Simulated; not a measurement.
# ScS: the cost of one run

Computed with an electronic-structure code (DFT LDA, scalar-relativistic, unless a step's input says otherwise).

## Step 1: Starting point

The structure is cubic, space group Fm-3m (No. 225). Conventional cell: a = 5.166 Å, b = 5.166 Å, c = 5.166 Å, α = 90.00°, β = 90.00°, γ = 90.00°. Around Sc (site symmetry m-3m) lie 6 S at 2.58 Å. Around S (site symmetry m-3m) lie 6 Sc at 2.58 Å.

As a file:

```cif
data_structure
_symmetry_space_group_name_H-M 'P 1'
_symmetry_Int_Tables_number 1
_cell_length_a 3.6529
_cell_length_b 3.6529
_cell_length_c 3.6529
_cell_angle_alpha 60.000
_cell_angle_beta 60.000
_cell_angle_gamma 60.000
_cell_volume 34.47
loop_
_atom_site_label
_atom_site_type_symbol
_atom_site_fract_x
_atom_site_fract_y
_atom_site_fract_z
_atom_site_occupancy
Sc1 Sc 0.50000 0.50000 0.50000 1
S1 S 0.00000 0.00000 0.00000 1
```

Atoms are numbered in the order of the input: Sc1, S2.

## Step 2: The deformed structure

Space group Fm-3m before, I4/mmm after.

## Step 3: Full-potential LAPW

File input.yaml:

```yaml
crystal:
  lattice:
    - [0.0, 2.583, 2.60883]
    - [2.583, 0.0, 2.60883]
    - [2.583, 2.583, 0.0]
  atoms:
    - { symbol: Sc, position: [0.5, 0.5, 0.5] }
    - { symbol: S, position: [0.0, 0.0, 0.0] }
kpoints:
  mp_grid: { grid: [10, 10, 10] }
  band_path:
    path:
      - [0.0, 0.0, 0.0]
      - [0.0, 0.5, 0.5]
      - [0.25, 0.75, 0.5]
      - [0.0, 0.5, 0.0]
      - [0.0, 0.0, 0.0]
      - [0.5, 0.5, 0.0]
      - [0.3725370062, 0.6274629938, 0.0]
      - [-0.3725370062, 0.3725370062, 0.0]
      - [0.0, 0.0, 0.0]
    npoints: 5
scf:
  occupations: { method: fermi_dirac, width: 0.02 }
hamiltonian:
  xc: lda
  pseudopotentials: { kind: all_electron, lapw: { basis_error: 0.00025 } }
output:
  forces: true
  stress: true
  eigenvalues: true
```

Run with:

```sh
$ dft run input.yaml --threads 1 --pin off --max-ram 3072MiB --backend cpu --events-out ev --progress --plain --runs-dir out
```

**Question.** How long does this run take on 1 thread of Arm Neoverse V2, shared host, and how much memory does it need?

About 22 s, with a peak of 0.44 GiB.
